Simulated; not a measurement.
# Cs2Ge: a trial structure relaxed, part 2 of 2

Aim: relax Cs2Ge from this start, Li2Pt type (P6/mmm, No. 191), and see where it ends.

DFT PBE, scalar-relativistic, plane waves, PAW. The steps go on from the part before.

## 4. Second relaxation

File input.yaml:

```yaml
crystal:
  lattice:
    - [6.3909728042, 0.0, 0.0]
    - [-3.1954864021, 5.5347448034, 0.0]
    - [0.0, 0.0, 3.7182401893]
  atoms:
    - { symbol: Cs, position: [0.3333333333, 0.6666666667, 0.5] }
    - { symbol: Cs, position: [0.6666666667, 0.3333333333, 0.5] }
    - { symbol: Ge, position: [0.0, 0.0, 0.0] }
basis:
  ecutwfc: 420
kpoints:
  mp_grid: { grid: [12, 12, 12] }
hamiltonian:
  xc: pbe
scf:
  occupations: { method: gaussian, width: 0.1 }
output:
  forces: true
  stress: true
  eigenvalues: true
relax:
  adjacent_minimum: "off"
  f_tol: 0.01
  max_steps: 80
  cell: { stress_tol: 0.05 }
```

Launch:

```sh
dft run input.yaml --threads 1 --pin off --max-ram 2560MiB --backend cpu --events-out ev --progress --plain --runs-dir out
```

What it wrote, cut to the lines that bear on the results:

```text
Warning: RAYON_NUM_THREADS=1 ignored (pool sized by the plan → 1); use --threads N
[...]
Pseudopotentials: kind: paw
Pseudopotential: Cs, paw, valence charge 9, recommended cutoff 420 eV (normal), Cs.paw
Pseudopotential: Ge, paw, valence charge 14, recommended cutoff 420 eV (normal), Ge.paw
Functional definition: PBE
[...]
Crystal: 3 atoms, lattice volume = 131.523 Å³
Basis set: ecut = 420 eV, 2593 PW (Γ), exchange–correlation on 90×90×50 points (8 copies of the dense FFT grid, shifted against one another)
Bands: 20, of which v1, the nominal top of the filled ones, is band 16 counted from 1 (15 counted from 0)
Symmetry: 24 space group operations
Space group: P6/mmm (ITA 191), of the structure as read, at distance tolerance 5.1e-5 Å
k-points: 133 of 1728
[...]
SCF iter   1: F=—  HF=-15635.572829 eV  |F-HF|=—  |Δ(HF+E_count)|=         —  Δρ=1.91e-3  dr2=7.69e-3  ethr=1.77e-3  ⟨swp⟩=7.9  Hψ=14037  notcnv=0
[...]
        0.011826      -0.000000       0.000000
        0.000000       0.011826       0.000000
        0.000000       0.000000       0.006266
  P = ⅓ Tr σ = 0.0100 GPa (0.100 kbar)
--- Band table (eV; the first three rows and the last of 133) ---
  k-point 0: bands = ["-17.7128", "-17.6833", "-17.6833", "-17.6096", "-17.6096", "-17.1377", "-16.8190", "-4.4183", "-4.4183", "-3.3011", "-3.3011", "-3.1245", "-2.8336", "-1.1441", "5.7443", "5.7443", "6.9369", "8.5506", "8.8587", "9.5345"]
[...]
--- Relaxed structure (1 steps of the walk, 1 accepted, 1 SCFs on fresh bases) ---
  F+E_penalty+E_count = -15635.57274236 eV   max|allowed force component| = 2.082e-17 eV/Å   (the final SCF, on the basis selected at the relaxed cell)
  cell:  # Å, volume = 131.5231 Å³
    - [6.3909728042388725, 0.0, 0.0]
    - [-3.1954864021194362, 5.534744803366335, 0.0]
    - [0.0, 0.0, 3.7182401893]
  atoms:
    - { symbol: Cs, position: [0.3333333333333333, 0.6666666666666666, 0.49999999999999994] }
    - { symbol: Cs, position: [0.6666666666666666, 0.3333333333333333, 0.49999999999999994] }
    - { symbol: Ge, position: [0.0, 0.0, 0.0] }
```

Run time: 37 s. Hardware: 1 thread of Arm Neoverse V2, shared host; peak memory 0.59 GiB.

The steps of the relaxation:

| step | energy from step 1 (eV/cell) | largest force component (eV/Å) | pressure (GPa) | volume (Å³) |
| --- | --- | --- | --- | --- |
| 1 | 0.0000 | 0.0000 | 0.01 | 131.52 |
| 2 | 0.0000 | 0.0000 | 0.01 | 131.52 |

Step 1 is the start. Step 2 repeats the geometry before it on a plane-wave basis chosen anew for that cell, so its energy need not be comparable with the rows above.

|  | before | after | change |
| --- | --- | --- | --- |
| a (Å) | 6.391 | 6.391 | 0.0 % |
| b (Å) | 6.391 | 6.391 | 0.0 % |
| c (Å) | 3.718 | 3.718 | 0.0 % |
| volume (Å³/atom) | 43.84 | 43.84 | 0.0 % |
| shortest distance (Å) | 3.690 | 3.690 | 0.0 % |
| space group (0.01 Å) | P6/mmm | P6/mmm | same |

Forces and stress were held to the start's 24 operations: a distortion of lower symmetry was not tested.

## 5. The same system, input altered

Edit input.yaml of step 4 so:

```diff
@@ -17,10 +17,7 @@
   occupations: { method: gaussian, width: 0.1 }
+  max_iter: 100
 output:
   forces: true
+  eigenvalues: true
   stress: true
-  eigenvalues: true
-relax:
-  adjacent_minimum: "off"
-  f_tol: 0.01
-  max_steps: 80
-  cell: { stress_tol: 0.05 }
+total_charge: 0.5
```

Launch:

```sh
dft run input.yaml --threads 1 --pin off --max-ram 2560MiB --backend cpu --events-out ev --progress --plain --runs-dir out
```

What it wrote, cut to the lines that bear on the results:

```text
Warning: RAYON_NUM_THREADS=1 ignored (pool sized by the plan → 1); use --threads N
[...]
[... 4 set-up lines as earlier in the session ...]
[...]
Crystal: 3 atoms, lattice volume = 131.523 Å³
Basis set: ecut = 420 eV, 2593 PW (Γ), exchange–correlation on 90×90×50 points (8 copies of the dense FFT grid, shifted against one another)
Bands: 20, of which v1, the nominal top of the filled ones, is band 16 counted from 1 (15 counted from 0)
[... 2 set-up lines as earlier in the session ...]
k-points: 133 of 1728
[...]
SCF iter   1: F=—  HF=-15639.052744 eV  |F-HF|=—  |Δ(HF+E_count)|=         —  Δρ=2.69e-2  dr2=1.02e0  ethr=1.77e-3  ⟨swp⟩=7.0  Hψ=14805  notcnv=0
[...]
SCF iter   9: F=-15638.601425 eV  HF=-15638.601425 eV  |F-HF|=3.58e-9  |Δ(HF+E_count)|=   7.32e-8  Δρ=1.63e-6  dr2=4.85e-9  ethr=3.17e-10  ⟨swp⟩=6.1  Hψ=11998  notcnv=0
[...]
SCF converged after 9 iterations
Free energy (F): -15638.601425 eV
[...]
E sigma→0 (E₀):  -15638.585861 eV
Entropy (-TS):   -0.031127 eV (-10.376 meV/atom)
Fermi energy:    6.017895 eV
[...]
--- Forces (eV/Å), atoms counted from 1 ---
  atom   1  Cs     0.00000000     0.00000000     0.00000000
  atom   2  Cs     0.00000000    -0.00000000     0.00000000
  atom   3  Ge     0.00000000     0.00000000     0.00000000
[...]
--- Stress (GPa, compression-positive) ---
        2.749653       0.000000       0.000000
        0.000000       2.749653       0.000000
        0.000000       0.000000       1.773378
  P = ⅓ Tr σ = 2.4242 GPa (24.242 kbar)
--- Band table (eV; the first three rows and the last of 133) ---
  k-point 0: bands = ["-17.9388", "-17.9190", "-17.9190", "-17.8750", "-17.8750", "-16.9551", "-16.6373", "-4.2349", "-4.2349", "-3.1256", "-3.1256", "-2.9522", "-2.6627", "-1.2740", "5.7410", "5.7410", "7.1460", "8.7156", "9.0563", "9.4507"]
[...]
```

Run time: 19 s. Hardware: 1 thread of Arm Neoverse V2, shared host; peak memory 0.55 GiB.

## 6. Checking the result

The program finished normally. That alone doesn't make the input a sound one.

Look at the input: total_charge is 0.5. With this charge the calculation describes a differently charged system.

The way back: delete total_charge (the default then holds).

| run | ending | energy change | pressure (GPa) | gap (eV) | force (eV/Å) | cycles | time |
| --- | --- | --- | --- | --- | --- | --- | --- |
| step 4 | converged | - | 0.0 | 0.00 | 0.00 | - | 37 s |
| altered | converged | not comparable | 2.4 | 0.00 | 0.00 | 9 | 19 s |

A change of charge puts the total energy on another scale; the pressure goes from 0.0 to 2.4 GPa. A charged periodic cell is neutralised by a uniform background, so its energy and pressure also depend on the cell's size.

## 7. Results

This closing draws on all 2 parts. Changes of volume or cell count from the first structure of part 1.

Formation energies count from the elements, computed with the same settings in runs not shown here.

```
                          quantity                                                                       value
                              cell  a = 6.391 Å, b = 6.391 Å, c = 3.718 Å, α = 90.00°, β = 90.00°, γ = 120.00°
                       space group                                                            P6/mmm (No. 191)
                            volume                                                               43.84 Å³/atom
                   gap on the mesh                                                                none (metal)
formation energy from the elements                                                              +0.316 eV/atom
```

What this shows: The space group stayed P6/mmm, and from the first guess the volume went from 36.62 to 43.84 Å³/atom. The formation energy of +0.32 eV/atom is positive, so the elements lie lower than this structure; another structure of the compound can lie lower.
